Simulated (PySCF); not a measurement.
**C3H9BSi: core binding energies at several levels of theory**

Aim: compute the core binding energies of C3H9BSi (`BC(=C)[SiH2]C`) at several levels, and see how far they spread and what each costs.

The runs use PySCF 2.14.0, with density-fitted response routines of our own; the level of theory stands in each step. All values are computed, except where a source is named. Atoms are numbered from 0 throughout.

### 1 The starting structure

14 atoms, charge 0, multiplicity 1; geometry from: GFN2-xTB. The atoms were then displaced at random by about 0.01 Å, so the start is not that level's minimum.

Bonds of the start (Å): B0–C1 1.51, C1–C2 1.32, C1–Si3 1.88, Si3–C4 1.93, B0–H5 1.21, B0–H6 1.17, C2–H7 1.07, C2–H8 1.09, Si3–H9 1.49, Si3–H10 1.46, C4–H11 1.08, C4–H12 1.11, C4–H13 1.07.

### 2 Optimising the geometry at PBE0-D3(BJ)/def2-SVP

What the job is given:

```
{"job": {"xc": "PBE0", "basis": "def2-SVP", "d3": "d3bj", "grid": 1, "shake": 0.01, "kind": "geom"}, "charge": 0, "multiplicity": 1}
B      0.873180     1.514410     0.729890
C      1.033950     0.200940     0.002890
C      1.992920    -0.225790    -0.799080
Si    -0.392610    -0.964590     0.364140
C     -2.040740    -0.221010    -0.309860
H      0.234730     2.407220     0.221630
H      1.263710     1.674590     1.817850
H      2.034370    -1.202890    -1.238840
H      2.859130     0.404100    -1.019580
H     -0.558910    -1.198500     1.825260
H     -0.151140    -2.245050    -0.296150
H     -2.852710    -0.922130    -0.229200
H     -2.349630     0.679500     0.256350
H     -1.953410     0.084100    -1.333030
```

On the command line:

```bash
> OMP_NUM_THREADS=1 python probes_run.py task.json out
```

One launch serves the whole session: the jobs run in the order shown.

Standard output:

```text
step   0  E = -433.52849510  max force = 0.026348
step   1  E = -433.53352585  max force = 0.007905
step   2  E = -433.53384958  max force = 0.001732
step   3  E = -433.53389368  max force = 0.000898
step   4  E = -433.53391697  max force = 0.000821
step   5  E = -433.53392825  max force = 0.000475
step   6  E = -433.53394254  max force = 0.000487
step   7  E = -433.53396396  max force = 0.000865
step   8  E = -433.53398956  max force = 0.000887
step   9  E = -433.53403704  max force = 0.000637
step  10  E = -433.53415673  max force = 0.001074
step  11  E = -433.53424423  max force = 0.000787
step  12  E = -433.53457695  max force = 0.003912
step  13  E = -433.53483348  max force = 0.005834
step  14  E = -433.53705330  max force = 0.011420
step  15  E = -433.53381717  max force = 0.015401
step  16  E = -433.53737346  max force = 0.010382
step  17  E = -433.53859420  max force = 0.007161
step  18  E = -433.53912679  max force = 0.005221
step  19  E = -433.53943673  max force = 0.002464
step  20  E = -433.53954566  max force = 0.000659
step  21  E = -433.53962248  max force = 0.000919
step  22  E = -433.53967606  max force = 0.000705
step  23  E = -433.53970851  max force = 0.000550
step  24  E = -433.53973311  max force = 0.000538
step  25  E = -433.53974170  max force = 0.000377
optimisation converged
```

Wall time 2.4 min (1 thread of Arm Neoverse V1, shared host); peak memory 0.5 GiB.

Step by step: (the energy doesn't fall at every step)

| step | energy from step 0 (eV) | largest force component (eV/Å) |
| --- | --- | --- |
| 0 | 0.0000 | 1.3549 |
| 1 | -0.1369 | 0.4065 |
| 2 | -0.1457 | 0.0891 |
| 3 | -0.1469 | 0.0462 |
| 4 | -0.1475 | 0.0422 |
| 5 | -0.1478 | 0.0244 |
| 6 | -0.1482 | 0.0250 |
| 7 | -0.1488 | 0.0445 |
| 8 | -0.1495 | 0.0456 |
| 9 | -0.1508 | 0.0328 |
| 10 | -0.1541 | 0.0552 |
| 11 | -0.1564 | 0.0405 |
| 12 | -0.1655 | 0.2012 |
| 13 | -0.1725 | 0.3000 |
| 14 | -0.2329 | 0.5872 |
| 15 | -0.1448 | 0.7920 |
| 16 | -0.2416 | 0.5339 |
| 17 | -0.2748 | 0.3682 |
| 18 | -0.2893 | 0.2685 |
| 19 | -0.2977 | 0.1267 |
| 20 | -0.3007 | 0.0339 |
| 21 | -0.3028 | 0.0473 |
| 22 | -0.3042 | 0.0363 |
| 23 | -0.3051 | 0.0283 |
| 24 | -0.3058 | 0.0277 |
| 25 | -0.3060 | 0.0194 |

Close pairs (by a distance rule), those that changed most:

| bond | before (Å) | after (Å) | change (Å) |
| --- | --- | --- | --- |
| Si3–C4 | 1.930 | 1.880 | -0.050 |
| B0–H6 | 1.167 | 1.212 | +0.045 |
| Si3–H10 | 1.461 | 1.500 | +0.039 |
| B0–C1 | 1.510 | 1.548 | +0.039 |
| C1–C2 | 1.321 | 1.352 | +0.031 |
| C4–H13 | 1.071 | 1.101 | +0.030 |
| C2–H7 | 1.072 | 1.099 | +0.026 |
| C4–H11 | 1.076 | 1.101 | +0.025 |

The end geometry stands in the next job.

| at the end point | value |
| --- | --- |
| point group (found at 0.08 Å tolerance) | C1 |
| rotational constants (GHz, main isotopes) | 6.116, 2.517, 2.085 |
| dipole moment (D) | 1.08 |

### 3 Core-electron binding energies: SCAN, X2C

What the job is given:

```
{"job": {"kind": "xps"}, "charge": 0, "multiplicity": 1}
B      1.093585     1.465468     0.730596
C      0.949997     0.084718     0.044507
C      1.962971    -0.324783    -0.752530
Si    -0.580094    -0.980740     0.301516
C     -2.126443    -0.077020    -0.268980
H      0.234118     1.910413     1.460440
H      2.090031     2.128971     0.538497
H      1.958814    -1.289218    -1.278582
H      2.850524     0.302406    -0.910560
H     -0.711651    -1.317791     1.755213
H     -0.412468    -2.261080    -0.461165
H     -3.024081    -0.695009    -0.113588
H     -2.254341     0.860073     0.294887
H     -2.061348     0.172367    -1.339224
```

Level: delta-SCF UKS SCAN, pcX-2 on the ionised atom, pcseg-1 elsewhere, spin-free X2C.

Standard output:

```text
ground state, core basis on atom 0 (B), 150 functions
  cycle   1  E = -434.44824661  |g| = 5.10e-01
  cycle   2  E = -434.36248489  |g| = 7.22e-01
  cycle   3  E = -434.51339114  |g| = 1.72e-01
  cycle   4  E = -434.52174890  |g| = 5.07e-02
  cycle   5  E = -434.52256768  |g| = 1.03e-02
  cycle   6  E = -434.52260473  |g| = 3.37e-03
  cycle   7  E = -434.52260547  |g| = 1.39e-03
  cycle   8  E = -434.52260677  |g| = 5.98e-04
  cycle   9  E = -434.52260682  |g| = 1.32e-04
  E(ground) = -434.56211237 Eh
hole in B 1s of atom 0
  cycle   1  E = -426.91147435  |g| = 1.15e+00
  cycle   2  E = -424.96073494  |g| = 1.92e+00
  cycle   3  E = -427.14464308  |g| = 5.14e-01
  cycle   4  E = -427.31123333  |g| = 1.95e-01
  cycle   5  E = -427.32859422  |g| = 9.75e-02
  cycle   6  E = -427.33288147  |g| = 5.82e-02
  cycle   7  E = -427.33526826  |g| = 2.20e-02
  cycle   8  E = -427.33602802  |g| = 2.70e-02
  cycle   9  E = -427.33663117  |g| = 2.09e-02
  cycle  10  E = -427.33732315  |g| = 1.72e-02
  cycle  11  E = -427.33757808  |g| = 5.21e-03
  cycle  12  E = -427.33760077  |g| = 3.01e-03
  cycle  13  E = -427.33761721  |g| = 1.77e-03
  cycle  14  E = -427.33762326  |g| = 1.05e-03
  cycle  15  E = -427.33762569  |g| = 3.59e-04
  E(ion) = -427.37621849 Eh   <S^2> = 1.1409   hole on atom = 1.000   binding energy = 195.538 eV
ground state, core basis on atom 1 (C), 150 functions
  cycle   1  E = -434.53273611  |g| = 5.90e-02
  cycle   2  E = -434.53224118  |g| = 4.64e-02
  cycle   3  E = -434.53218552  |g| = 4.77e-02
  cycle   4  E = -434.53285747  |g| = 3.72e-03
  cycle   5  E = -434.53286285  |g| = 6.51e-04
  cycle   6  E = -434.53286146  |g| = 2.29e-04
  E(ground) = -434.57080103 Eh
hole in C 1s of atom 1
  cycle   1  E = -423.29608569  |g| = 1.51e+00
  cycle   2  E = -422.31280151  |g| = 1.97e+00
  cycle   3  E = -423.79435519  |g| = 4.34e-01
  cycle   4  E = -423.86011072  |g| = 2.12e-01
  cycle   5  E = -423.88071568  |g| = 7.33e-02
  cycle   6  E = -423.88375214  |g| = 2.26e-02
  cycle   7  E = -423.88402844  |g| = 1.06e-02
  cycle   8  E = -423.88412755  |g| = 3.43e-03
  cycle   9  E = -423.88415723  |g| = 2.20e-03
  cycle  10  E = -423.88416993  |g| = 8.95e-04
  cycle  11  E = -423.88416988  |g| = 3.17e-04
  E(ion) = -423.92069660 Eh   <S^2> = 0.7960   hole on atom = 1.000   binding energy = 289.804 eV
ground state, core basis on atom 2 (C), 150 functions
  cycle   1  E = -434.53179046  |g| = 6.03e-02
  cycle   2  E = -434.53103209  |g| = 5.81e-02
  cycle   3  E = -434.53141690  |g| = 4.34e-02
  cycle   4  E = -434.53196043  |g| = 4.73e-03
  cycle   5  E = -434.53196749  |g| = 7.35e-04
  cycle   6  E = -434.53196672  |g| = 1.78e-04
  E(ground) = -434.56974781 Eh
hole in C 1s of atom 2
  cycle   1  E = -423.25037297  |g| = 1.50e+00
  cycle   2  E = -421.55180475  |g| = 2.15e+00
  cycle   3  E = -423.64040093  |g| = 5.69e-01
  cycle   4  E = -423.76125116  |g| = 3.76e-01
  cycle   5  E = -423.83392102  |g| = 1.52e-01
  cycle   6  E = -423.84515227  |g| = 3.94e-02
  cycle   7  E = -423.84603766  |g| = 1.44e-02
  cycle   8  E = -423.84619141  |g| = 5.37e-03
  cycle   9  E = -423.84623507  |g| = 2.99e-03
  cycle  10  E = -423.84626231  |g| = 1.32e-03
  cycle  11  E = -423.84626839  |g| = 6.82e-04
  cycle  12  E = -423.84626955  |g| = 2.74e-04
  E(ion) = -423.88310655 Eh   <S^2> = 0.8157   hole on atom = 1.000   binding energy = 290.798 eV
ground state, core basis on atom 3 (Si), 161 functions
  cycle   1  E = -434.62696652  |g| = 2.87e-01
  cycle   2  E = -434.62691594  |g| = 4.18e-02
  cycle   3  E = -434.62626933  |g| = 5.65e-02
  cycle   4  E = -434.62704934  |g| = 2.10e-02
  cycle   5  E = -434.62717356  |g| = 2.27e-03
  cycle   6  E = -434.62717589  |g| = 4.28e-04
  E(ground) = -434.62328756 Eh
hole in Si 1s of atom 3
  cycle   1  E = -365.71250026  |g| = 4.35e+00
  cycle   2  E = -365.80590119  |g| = 2.14e+00
  cycle   3  E = -366.35758157  |g| = 8.19e-01
  cycle   4  E = -366.66839413  |g| = 4.16e-01
  cycle   5  E = -366.75301709  |g| = 2.00e-01
  cycle   6  E = -366.77625535  |g| = 3.47e-02
  cycle   7  E = -366.77672574  |g| = 1.67e-02
  cycle   8  E = -366.77688105  |g| = 5.69e-03
  cycle   9  E = -366.77689891  |g| = 1.66e-03
  cycle  10  E = -366.77689966  |g| = 4.49e-04
  E(ion) = -366.78094768 Eh   <S^2> = 0.7523   hole on atom = 1.000   binding energy = 1846.084 eV
hole in Si 2p of atom 3
  cycle   1  E = -430.37142173  |g| = 1.24e+00
  cycle   2  E = -430.20594977  |g| = 1.13e+00
  cycle   3  E = -430.63067513  |g| = 3.34e-01
  cycle   4  E = -430.68115523  |g| = 1.82e-01
  cycle   5  E = -430.69850066  |g| = 6.49e-02
  cycle   6  E = -430.70104710  |g| = 1.50e-02
  cycle   7  E = -430.70116375  |g| = 5.45e-03
  cycle   8  E = -430.70118166  |g| = 1.73e-03
  cycle   9  E = -430.70118273  |g| = 5.52e-04
  cycle  10  E = -430.70118327  |g| = 2.25e-04
  E(ion) = -430.70844926 Eh   <S^2> = 0.7522   hole on atom = 1.003   binding energy = 106.528 eV
  2p3/2 = 106.307 eV   2p1/2 = 106.931 eV
ground state, core basis on atom 4 (C), 150 functions
  cycle   1  E = -434.53083158  |g| = 6.08e-02
  cycle   2  E = -434.53082179  |g| = 2.62e-02
  cycle   3  E = -434.53092971  |g| = 1.84e-02
  cycle   4  E = -434.53101723  |g| = 3.42e-03
  cycle   5  E = -434.53102282  |g| = 4.24e-04
  E(ground) = -434.56889643 Eh
hole in C 1s of atom 4
  cycle   1  E = -423.30013579  |g| = 1.50e+00
  cycle   2  E = -422.74230572  |g| = 1.72e+00
  cycle   3  E = -423.82489300  |g| = 3.19e-01
  cycle   4  E = -423.84798215  |g| = 1.84e-01
  cycle   5  E = -423.86680361  |g| = 7.09e-02
  cycle   6  E = -423.86951916  |g| = 2.39e-02
  cycle   7  E = -423.86980892  |g| = 6.97e-03
  cycle   8  E = -423.86983839  |g| = 2.06e-03
  cycle   9  E = -423.86984230  |g| = 7.93e-04
  cycle  10  E = -423.86984353  |g| = 3.34e-04
  E(ion) = -423.90666437 Eh   <S^2> = 0.7672   hole on atom = 1.000   binding energy = 290.134 eV
```

Wall time 49 s (1 thread of Arm Neoverse V1, shared host); peak memory 0.54 GiB.

Binding energies by hole, beside the orbital energy of the ground state; the difference holds orbital relaxation and, for a density functional, its self-interaction error:

| hole | stands for | environment | ΔSCF (eV; 2p as the shell's mean) | −ε (eV) | ⟨S²⟩ |
| --- | --- | --- | --- | --- | --- |
| B1s on B0 | B0 | boron bonded to C, 2 H | 195.54 (doubtful) | 180.2 | 1.141 |
| C1s on C1 | C1 | fully substituted alkene carbon | 289.80 | 273.4 | 0.796 |
| C1s on C2 | C2 | terminal =CH2 carbon | 290.80 | 274.6 | 0.816 |
| Si1s on Si3 | Si3 | silicon bonded to 2 C, 2 H | 1846.08 | 1793.1 | 0.752 |
| Si2p on Si3 | Si3 | silicon bonded to 2 C, 2 H | 106.52 | 95.9 | 0.752 |
| C1s on C4 | C4 | methyl carbon bonded to Si | 290.13 | 273.3 | 0.767 |

Doubtful: the ion did not converge, its hole moved, or its ⟨S²⟩ is well above 0.75.

With the spin-orbit splitting: Si3 2p3/2 106.31, 2p1/2 106.93 eV. The table gives each 2p level as the mean over the whole 2p shell (two parts 2p3/2, one part 2p1/2), which differs a little from the single hole in the log.

### 4 Core-electron binding energies: B3LYP, X2C

The job, as its differences from that of step 3:

```diff
@@ -1,2 +1,2 @@
-{"job": {"kind": "xps"}, "charge": 0, "multiplicity": 1}
+{"job": {"kind": "xps", "xc": "B3LYP"}, "charge": 0, "multiplicity": 1}
 B      1.093585     1.465468     0.730596
```

Method: delta-SCF UKS B3LYP, pcX-2 on the ionised atom, pcseg-1 elsewhere, spin-free X2C.

Standard output:

```text
ground state, core basis on atom 0 (B), 150 functions
  cycle   1  E = -434.59987575  |g| = 4.21e-01
  cycle   2  E = -434.56132026  |g| = 5.56e-01
  cycle   3  E = -434.64609423  |g| = 1.09e-01
  cycle   4  E = -434.64902038  |g| = 3.77e-02
  cycle   5  E = -434.64941429  |g| = 6.02e-03
  cycle   6  E = -434.64942626  |g| = 1.33e-03
  cycle   7  E = -434.64942721  |g| = 1.92e-04
  E(ground) = -434.64958774 Eh
hole in B 1s of atom 0
  cycle   1  E = -427.02428218  |g| = 1.15e+00
  cycle   2  E = -425.25779533  |g| = 1.85e+00
  cycle   3  E = -427.27678453  |g| = 5.00e-01
  cycle   4  E = -427.43306649  |g| = 1.62e-01
  cycle   5  E = -427.44487762  |g| = 7.73e-02
  cycle   6  E = -427.44802823  |g| = 2.18e-02
  cycle   7  E = -427.44840769  |g| = 1.35e-02
  cycle   8  E = -427.44863450  |g| = 6.27e-03
  cycle   9  E = -427.44882365  |g| = 6.20e-03
  cycle  10  E = -427.44903084  |g| = 4.08e-03
  cycle  11  E = -427.44912084  |g| = 2.05e-03
  cycle  12  E = -427.44912415  |g| = 3.56e-04
  E(ion) = -427.44928443 Eh   <S^2> = 0.8926   hole on atom = 1.000   binding energy = 195.930 eV
ground state, core basis on atom 1 (C), 150 functions
  cycle   1  E = -434.65688149  |g| = 4.24e-02
  cycle   2  E = -434.65678625  |g| = 2.43e-02
  cycle   3  E = -434.65678490  |g| = 2.45e-02
  cycle   4  E = -434.65694280  |g| = 3.75e-03
  cycle   5  E = -434.65694484  |g| = 3.30e-04
  E(ground) = -434.65716626 Eh
hole in C 1s of atom 1
  cycle   1  E = -423.42622392  |g| = 1.52e+00
  cycle   2  E = -422.66061776  |g| = 1.90e+00
  cycle   3  E = -423.93035445  |g| = 4.05e-01
  cycle   4  E = -423.98073199  |g| = 2.15e-01
  cycle   5  E = -424.00481234  |g| = 3.72e-02
  cycle   6  E = -424.00555339  |g| = 7.52e-03
  cycle   7  E = -424.00559751  |g| = 3.98e-03
  cycle   8  E = -424.00562026  |g| = 1.69e-03
  cycle   9  E = -424.00563036  |g| = 8.46e-04
  cycle  10  E = -424.00563213  |g| = 3.23e-04
  E(ion) = -424.00591582 Eh   <S^2> = 0.7713   hole on atom = 1.000   binding energy = 289.835 eV
ground state, core basis on atom 2 (C), 150 functions
  cycle   1  E = -434.65647338  |g| = 4.57e-02
  cycle   2  E = -434.65616424  |g| = 4.02e-02
  cycle   3  E = -434.65641127  |g| = 2.55e-02
  cycle   4  E = -434.65658751  |g| = 1.55e-03
  cycle   5  E = -434.65658864  |g| = 2.18e-04
  E(ground) = -434.65677950 Eh
hole in C 1s of atom 2
  cycle   1  E = -423.38056638  |g| = 1.51e+00
  cycle   2  E = -422.07837161  |g| = 2.06e+00
  cycle   3  E = -423.84059946  |g| = 4.51e-01
  cycle   4  E = -423.91941522  |g| = 2.79e-01
  cycle   5  E = -423.96046960  |g| = 9.60e-02
  cycle   6  E = -423.96481931  |g| = 1.86e-02
  cycle   7  E = -423.96503086  |g| = 7.77e-03
  cycle   8  E = -423.96508598  |g| = 2.85e-03
  cycle   9  E = -423.96510331  |g| = 1.53e-03
  cycle  10  E = -423.96511393  |g| = 4.51e-04
  E(ion) = -423.96535296 Eh   <S^2> = 0.7808   hole on atom = 1.000   binding energy = 290.929 eV
ground state, core basis on atom 3 (Si), 161 functions
  cycle   1  E = -434.72381822  |g| = 1.64e-01
  cycle   2  E = -434.72389209  |g| = 3.67e-02
  cycle   3  E = -434.72387270  |g| = 2.70e-02
  cycle   4  E = -434.72398595  |g| = 1.37e-02
  cycle   5  E = -434.72403611  |g| = 9.63e-04
  cycle   6  E = -434.72403736  |g| = 1.05e-04
  E(ground) = -434.72429111 Eh
hole in Si 1s of atom 3
  cycle   1  E = -365.84766214  |g| = 4.39e+00
  cycle   2  E = -366.13978503  |g| = 2.03e+00
  cycle   3  E = -366.69529165  |g| = 6.47e-01
  cycle   4  E = -366.87396352  |g| = 3.08e-01
  cycle   5  E = -366.92116236  |g| = 1.28e-01
  cycle   6  E = -366.92981472  |g| = 1.66e-02
  cycle   7  E = -366.92993320  |g| = 7.60e-03
  cycle   8  E = -366.92996681  |g| = 9.59e-04
  cycle   9  E = -366.92996721  |g| = 2.94e-04
  E(ion) = -366.93021909 Eh   <S^2> = 0.7518   hole on atom = 1.000   binding energy = 1844.771 eV
hole in Si 2p of atom 3
  cycle   1  E = -430.47677144  |g| = 1.23e+00
  cycle   2  E = -430.43963836  |g| = 1.03e+00
  cycle   3  E = -430.77815872  |g| = 2.30e-01
  cycle   4  E = -430.80170099  |g| = 1.22e-01
  cycle   5  E = -430.80908622  |g| = 4.17e-02
  cycle   6  E = -430.81002683  |g| = 7.91e-03
  cycle   7  E = -430.81006319  |g| = 1.26e-03
  cycle   8  E = -430.81006419  |g| = 5.07e-04
  cycle   9  E = -430.81006397  |g| = 1.71e-04
  E(ion) = -430.81032602 Eh   <S^2> = 0.7522   hole on atom = 1.002   binding energy = 106.504 eV
  2p3/2 = 106.311 eV   2p1/2 = 106.930 eV
ground state, core basis on atom 4 (C), 150 functions
  cycle   1  E = -434.65537468  |g| = 4.34e-02
  cycle   2  E = -434.65537483  |g| = 1.70e-02
  cycle   3  E = -434.65541029  |g| = 1.33e-02
  cycle   4  E = -434.65545848  |g| = 2.95e-03
  cycle   5  E = -434.65545951  |g| = 7.18e-04
  cycle   6  E = -434.65545992  |g| = 8.10e-05
  E(ground) = -434.65574774 Eh
hole in C 1s of atom 4
  cycle   1  E = -423.42862909  |g| = 1.51e+00
  cycle   2  E = -422.99370100  |g| = 1.67e+00
  cycle   3  E = -423.96349363  |g| = 2.51e-01
  cycle   4  E = -423.98533498  |g| = 9.30e-02
  cycle   5  E = -423.98970392  |g| = 3.55e-02
  cycle   6  E = -423.99035503  |g| = 1.06e-02
  cycle   7  E = -423.99041604  |g| = 2.25e-03
  cycle   8  E = -423.99042046  |g| = 7.11e-04
  cycle   9  E = -423.99042182  |g| = 2.98e-04
  E(ion) = -423.99062281 Eh   <S^2> = 0.7597   hole on atom = 1.000   binding energy = 290.213 eV
```

Run time: 48 s. Hardware: 1 thread of Arm Neoverse V1, shared host; peak memory 0.62 GiB.

The holes in one table. −ε is the ground-state orbital energy:

| hole | stands for | environment | ΔSCF (eV; 2p as the shell's mean) | −ε (eV) | ⟨S²⟩ |
| --- | --- | --- | --- | --- | --- |
| B1s on B0 | B0 | boron bonded to C, 2 H | 195.93 (doubtful) | 183.8 | 0.893 |
| C1s on C1 | C1 | fully substituted alkene carbon | 289.84 | 276.7 | 0.771 |
| C1s on C2 | C2 | terminal =CH2 carbon | 290.93 | 277.9 | 0.781 |
| Si1s on Si3 | Si3 | silicon bonded to 2 C, 2 H | 1844.77 | 1802.6 | 0.752 |
| Si2p on Si3 | Si3 | silicon bonded to 2 C, 2 H | 106.52 | 98.5 | 0.752 |
| C1s on C4 | C4 | methyl carbon bonded to Si | 290.21 | 276.6 | 0.760 |

Doubtful: the ion did not converge, its hole moved, or its ⟨S²⟩ is well above 0.75.

With the spin-orbit splitting: Si3 2p3/2 106.31, 2p1/2 106.93 eV. The table gives each 2p level as the mean over the whole 2p shell (two parts 2p3/2, one part 2p1/2), which differs a little from the single hole in the log.

(Continued in part 2 of 4.)
